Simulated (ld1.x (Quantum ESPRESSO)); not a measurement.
# Th: variants of one RRKJ potential

Aim: generate and test one potential in full, then change one design choice at a time and see what happens to hardness, ghosts and transferability.

The numbers are computed with ld1.x (Quantum ESPRESSO) 7.5 (PBE, fully relativistic, spin-unpolarised reference atom).

2 further runs of the same task are left out: 2 that didn't finish.

### Step 1. The atom and the settings

Typed settings, in words:

```
element                        : thorium (Th, Z = 90)
type                           : norm-conserving RRKJ (Kleinman–Bylander form)
frozen core                    : [Xe] 4f14 5d10
valence charge                 : 12
reference configuration        : 5f0 6s2 6p6 6d2 7s1.75 7p0 (charge +0.25)
partial waves                  : 6p (bound): rc 3.10 bohr; 6d (bound): rc 2.35 bohr; 5f (bound, empty): rc 1.70 bohr; 6s (bound): rc 2.75 bohr
occupied shells without a wave : 7s
local potential                : the s channel
core correction                : a·sin(br)/r model core inside 1.15 bohr
```

### Step 2. The first potential

Th.in reads:

```
 &input
   title='Th', zed=90., rel=2, dft='PBE', iswitch=3,
   config='[Rn] 5f0 6d2 7s1.75 7p0', rel_dist='average',
   nld=7, rlderiv=3.35, eminld=-5.0, emaxld=5.0, deld=0.02
 /
 &inputp
   pseudotype=2, tm=.false., lloc=0,
   nlcc=.true., rcore=1.15,
   file_pseudopw='Th.UPF', file_wfcaegen='ae.wfc', file_wfcncgen='nc.wfc', file_beta='beta', file_chi='chi'
 /
4
6P  2  1   6.00   0.00  3.10  3.10  0.0
6D  3  2   2.00   0.00  2.35  2.35  0.0
5F  4  3   0.00   0.00  1.70  1.70  0.0
6S  1  0   2.00   0.00  2.75  2.75  0.0
 &test
   configts(1)='5f0 6s2 6p6 6d2 7s1.75 7p0'
 /
```

Run with:

```console
$ ld1.x < Th.in > Th.out
```

What the program wrote to Th.out (without the banner and most projector matrices):

```text
     Program LD1 v.7.5
     --------------------------- All-electron run ----------------------------

     Th
     dirac relativistic calculation

     atomic number is 90.00
     dft =PBE   lsd =0 sic =0 latt =0  beta=0.20 tr2=1.0E-14
     Exchange-correlation= PBE
                           (   1   4   3   4   0   0   0)
     mesh =1289 r(mesh) =  99.50325 a.u. xmin = -7.00 dx = 0.01250
     1 Ry =  13.60569312 eV, c = 137.03599908

     n l j   nl                  e(Ry)          e(Ha)          e(eV)
     Spin orbit split results
     1 0 0.5 1S 1( 2.00)     -8071.4978     -4035.7489   -109818.3224
     2 0 0.5 2S 1( 2.00)     -1495.0931      -747.5465    -20341.7773
     2 1 0.5 2P 1( 2.00)     -1440.2783      -720.1392    -19595.9852
     2 1 1.5 2P 1( 4.00)     -1187.8186      -593.9093    -16161.0952
     3 0 0.5 3S 1( 2.00)      -374.6909      -187.3455     -5097.9300
     3 1 0.5 3P 1( 2.00)      -349.8769      -174.9385     -4760.3181
     3 1 1.5 3P 1( 4.00)      -292.0506      -146.0253     -3973.5509
     4 0 0.5 4S 1( 2.00)       -94.2608       -47.1304     -1282.4838
     4 1 0.5 4P 1( 2.00)       -83.1743       -41.5871     -1131.6434
     4 1 1.5 4P 1( 4.00)       -68.2715       -34.1358      -928.8814
     3 2 1.5 3D 1( 4.00)      -252.5920      -126.2960     -3436.6889
     3 2 2.5 3D 1( 6.00)      -240.7338      -120.3669     -3275.3500
     5 0 0.5 5S 1( 2.00)       -20.8238       -10.4119      -283.3223
     5 1 0.5 5P 1( 2.00)       -16.6100        -8.3050      -225.9904
     5 1 1.5 5P 1( 4.00)       -13.1972        -6.5986      -179.5575
     4 2 1.5 4D 1( 4.00)       -50.5648       -25.2824      -687.9695
     4 2 2.5 4D 1( 6.00)       -47.8102       -23.9051      -650.4915
     6 0 0.5 6S 1( 2.00)        -3.4570        -1.7285       -47.0355
     5 2 1.5 5D 1( 4.00)        -7.0468        -3.5234       -95.8762
     5 2 2.5 5D 1( 6.00)        -6.5447        -3.2723       -89.0446
     4 3 2.5 4F 1( 6.00)       -24.5883       -12.2941      -334.5402
     4 3 3.5 4F 1( 8.00)       -23.8861       -11.9430      -324.9863
     6 1 0.5 6P 1( 2.00)        -2.2449        -1.1224       -30.5432
     6 1 1.5 6P 1( 4.00)        -1.6695        -0.8347       -22.7145
     5 3 2.5 5F 1( 0.00)        -0.4002        -0.2001        -5.4455
     5 3 3.5 5F 1( 0.00)        -0.3522        -0.1761        -4.7919
     6 2 1.5 6D 1( 0.80)        -0.3470        -0.1735        -4.7216
     6 2 2.5 6D 1( 1.20)        -0.3075        -0.1538        -4.1843
     7 0 0.5 7S 1( 1.75)        -0.4133        -0.2067        -5.6236
     7 1 0.5 7P 1( 0.00)        -0.2036        -0.1018        -2.7696
     7 1 1.5 7P 1( 0.00)        -0.1535        -0.0767        -2.0878
     Averaged results
     1 0     1S 1( 2.00)     -8071.4978     -4035.7489   -109818.3224
     2 0     2S 1( 2.00)     -1495.0931      -747.5465    -20341.7773
     2 1     2P 1( 6.00)     -1271.9718      -635.9859    -17306.0585
     3 0     3S 1( 2.00)      -374.6909      -187.3455     -5097.9300
     3 1     3P 1( 6.00)      -311.3260      -155.6630     -4235.8067
     4 0     4S 1( 2.00)       -94.2608       -47.1304     -1282.4838
     4 1     4P 1( 6.00)       -73.2391       -36.6196      -996.4687
     3 2     3D 1(10.00)      -245.4771      -122.7385     -3339.8856
     5 0     5S 1( 2.00)       -20.8238       -10.4119      -283.3223
     5 1     5P 1( 6.00)       -14.3348        -7.1674      -195.0351
     4 2     4D 1(10.00)       -48.9121       -24.4560      -665.4827
     6 0     6S 1( 2.00)        -3.4570        -1.7285       -47.0355
     5 2     5D 1(10.00)        -6.7455        -3.3728       -91.7772
     4 3     4F 1(14.00)       -24.1870       -12.0935      -329.0808
     6 1     6P 1( 6.00)        -1.8613        -0.9306       -25.3241
     5 3     5F 1( 0.00)        -0.3728        -0.1864        -5.0720
     6 2     6D 1( 2.00)        -0.3233        -0.1617        -4.3992
     7 0     7S 1( 1.75)        -0.4133        -0.2067        -5.6236
     7 1     7P 1( 0.00)        -0.1702        -0.0851        -2.3151

     final scf error:  2.6E-15 reached in  33 iterations

     Etot =  -53072.970995 Ry,  -26536.485498 Ha, -722094.556485 eV

     Ekin =   64378.936525 Ry,   32189.468262 Ha,  875920.053940 eV
     Encl = -136382.451067 Ry,  -68191.225533 Ha,-1855577.776575 eV
     Eh   =   19849.562975 Ry,    9924.781487 Ha,  270067.062462 eV
     Exc  =    -919.019428 Ry,    -459.509714 Ha,  -12503.896312 eV

     normalization and overlap integrals

     s(1S/1S) =  1.000000  <r> =   0.0141  <r2> =    0.0003  r(max) =   0.0084
     s(2S/2S) =  1.000000  <r> =   0.0584  <r2> =    0.0041  r(max) =   0.0498
     s(2P/2P) =  1.000000  <r> =   0.0475  <r2> =    0.0028  r(max) =   0.0364
     s(2P/2P) =  1.000000  <r> =   0.0574  <r2> =    0.0040  r(max) =   0.0445
     s(3S/3S) =  1.000000  <r> =   0.1520  <r2> =    0.0266  r(max) =   0.1405
     s(3P/3P) =  1.000000  <r> =   0.1430  <r2> =    0.0240  r(max) =   0.1320
     s(3P/3P) =  1.000000  <r> =   0.1610  <r2> =    0.0301  r(max) =   0.1477
     s(4S/4S) =  1.000000  <r> =   0.3314  <r2> =    0.1241  r(max) =   0.3167
     s(4P/4P) =  1.000000  <r> =   0.3303  <r2> =    0.1243  r(max) =   0.3128
     s(4P/4P) =  1.000000  <r> =   0.3663  <r2> =    0.1525  r(max) =   0.3457
     s(3D/3D) =  1.000000  <r> =   0.1390  <r2> =    0.0227  r(max) =   0.1151
     s(3D/3D) =  1.000000  <r> =   0.1443  <r2> =    0.0243  r(max) =   0.1195
     s(5S/5S) =  1.000000  <r> =   0.6980  <r2> =    0.5446  r(max) =   0.6621
     s(5P/5P) =  1.000000  <r> =   0.7288  <r2> =    0.5964  r(max) =   0.6789
     s(5P/5P) =  1.000000  <r> =   0.8078  <r2> =    0.7322  r(max) =   0.7503
     s(4D/4D) =  1.000000  <r> =   0.3643  <r2> =    0.1530  r(max) =   0.3329
     s(4D/4D) =  1.000000  <r> =   0.3753  <r2> =    0.1621  r(max) =   0.3457
     s(6S/6S) =  1.000000  <r> =   1.5376  <r2> =    2.6390  r(max) =   1.4193
     s(5D/5D) =  1.000000  <r> =   0.9136  <r2> =    0.9481  r(max) =   0.8189
     s(5D/5D) =  1.000000  <r> =   0.9419  <r2> =    1.0079  r(max) =   0.8502
     s(4F/4F) =  1.000000  <r> =   0.3676  <r2> =    0.1589  r(max) =   0.2938
     s(4F/4F) =  1.000000  <r> =   0.3732  <r2> =    0.1635  r(max) =   0.2975
     s(6P/6P) =  1.000000  <r> =   1.7200  <r2> =    3.3216  r(max) =   1.5491
     s(6P/6P) =  1.000000  <r> =   1.9452  <r2> =    4.2555  r(max) =   1.7336
     s(5F/5F) =  1.000000  <r> =   1.5800  <r2> =    3.1178  r(max) =   1.1334
     s(5F/5F) =  1.000000  <r> =   1.6281  <r2> =    3.3309  r(max) =   1.1621
     s(6D/6D) =  1.000000  <r> =   3.0011  <r2> =   10.5504  r(max) =   2.3695
     s(6D/6D) =  1.000000  <r> =   3.1589  <r2> =   11.7156  r(max) =   2.4601
     s(7S/7S) =  1.000000  <r> =   3.9923  <r2> =   17.9246  r(max) =   3.4910
     s(7P/7P) =  1.000000  <r> =   5.0908  <r2> =   29.4234  r(max) =   4.3176
     s(7P/7P) =  1.000000  <r> =   5.8379  <r2> =   38.6736  r(max) =   4.9540

     ------------------------ End of All-electron run ------------------------

     --------------------- Generating NC pseudopotential ---------------------

      Generating local pot.: lloc=0, matching radius rcloc =   2.7500

      Computing core charge for nlcc:

       r > 1.16 : true rho core
       r < 1.16 : rho core = a sin(br)/r    a=  20.93  b=   2.29

      Integrated core pseudo-charge :  15.68

     Fully relativistic calculation: |psi|^2

     Wfc 6P LC norm =  0.99978653 SC norm =  0.00021342 missing  0.00000005

     Wfc 6P LC norm =  0.99983194 SC norm =  0.00016771 missing  0.00000035

     Wfc 6D LC norm =  0.99992949 SC norm =  0.00007047 missing  0.00000004

     Wfc 6D LC norm =  0.99993649 SC norm =  0.00005991 missing  0.00000359

     Wfc 5F LC norm =  0.99974889 SC norm =  0.00025111 missing  0.00000000

     Wfc 5F LC norm =  0.99976057 SC norm =  0.00023877 missing  0.00000065

      Wfc   6P  rcut= 3.081  Estimated cut-off energy=       19.82 Ry
      This function has    0 nodes for 0 < r <    3.081

      Wfc   6P  rcut= 3.081  Estimated cut-off energy=       19.54 Ry
      This function has    0 nodes for 0 < r <    3.081

      Wfc   6D  rcut= 2.340  Estimated cut-off energy=       41.89 Ry
      This function has    0 nodes for 0 < r <    2.340

      Wfc   6D  rcut= 2.340  Estimated cut-off energy=       41.76 Ry
      This function has    0 nodes for 0 < r <    2.340

      Wfc   5F  rcut= 1.691  Estimated cut-off energy=      103.28 Ry
      This function has    0 nodes for 0 < r <    1.691

      Wfc   5F  rcut= 1.691  Estimated cut-off energy=      103.19 Ry
      This function has    0 nodes for 0 < r <    1.691

     ------------------- End of pseudopotential generation -------------------

     [... the all-electron block is printed once more ...]


     Computing logarithmic derivative in   3.34163
     Message from routine compute phi:
     negative determinant

      ld=  -0.710586 f2ae  1.117944 faenor  0.650957
     Message from routine compute phi:
     negative determinant

      ld=  -0.133123 f2ae -0.164150 faenor  0.501869

       Warning: n=2, l=1 expected 0 nodes, found 2
       Setting wfc to zero for this iteration
       (This warning will only be printed once per wavefunction)

       Warning: n=4, l=3 expected 0 nodes, found 1
       Setting wfc to zero for this iteration
       (This warning will only be printed once per wavefunction)

       Warning: n=3, l=1 expected 1 nodes, found 2
       Setting wfc to zero for this iteration
       (This warning will only be printed once per wavefunction)

     Computing logarithmic derivative in   3.34163
     Computing the partial wave expansion
       no projector for channel:   0
     R is outside the sphere for l=    1 j= 0.50
     R is outside the sphere for l=    1 j= 1.50
     R is outside the sphere for l=    2 j= 1.50
     R is outside the sphere for l=    2 j= 2.50
     R is outside the sphere for l=    3 j= 2.50
     R is outside the sphere for l=    3 j= 3.50

     ---------------------- Testing the pseudopotential ----------------------

     Th
     dirac relativistic calculation

     atomic number is 90.00   valence charge is 12.00
     dft =PBE   lsd =0 sic =0 latt =0  beta=0.20 tr2=1.0E-14
     mesh =1289 r(mesh) =  99.50325 xmin = -7.00 dx = 0.01250

     n l  j  nl             e AE (Ry)       e PS (Ry)    De AE-PS (Ry)
     4 3 2.5 5F   1( 0.00)       -0.40024       -0.52031        0.12007  !
     4 3 3.5 5F   1( 0.00)       -0.35220       -0.45786        0.10566  !
     1 0 0.5 6S   1( 2.00)       -3.45705       -3.61099        0.15395  !
     2 1 0.5 6P   1( 2.00)       -2.24489       -2.35882        0.11393  !
     2 1 1.5 6P   1( 4.00)       -1.66949       -1.77481        0.10532  !
     3 2 1.5 6D   1( 0.80)       -0.34703       -0.40551        0.05848  !
     3 2 2.5 6D   1( 1.20)       -0.30754       -0.36266        0.05512  !
     2 0 0.5 7S   1( 1.75)       -0.41333       -0.12029       -0.29303  !
     3 1 0.5 7P   1( 0.00)       -0.20356       -0.20356        0.00000
     3 1 1.5 7P   1( 0.00)       -0.15345       -0.19949        0.04604  !

     eps = 5.4E-15  iter = 29

     Etot =  -53072.970995 Ry,  -26536.485498 Ha, -722094.556485 eV
     Etotps =   -96.019810 Ry,     -48.009905 Ha,   -1306.416069 eV

     Ekin =      15.068857 Ry,       7.534429 Ha,     205.022248 eV
     Encl =    -127.213265 Ry,     -63.606633 Ha,   -1730.824647 eV
     Ehrt =      51.273179 Ry,      25.636590 Ha,     697.607140 eV
     Ecxc =     -37.952105 Ry,     -18.976053 Ha,    -516.364695 eV
     (Ecc =     -26.388665 Ry,     -13.194332 Ha,    -359.036075 eV)
     Epseu=       2.803524 Ry,       1.401762 Ha,      38.143886 eV

     ---------------------- End of pseudopotential test ----------------------
```

Run time: 8.9 s. Hardware: 1 thread, shared host. This counts the later configuration tests of the new file too.

(Continued in part 2 of 3.)
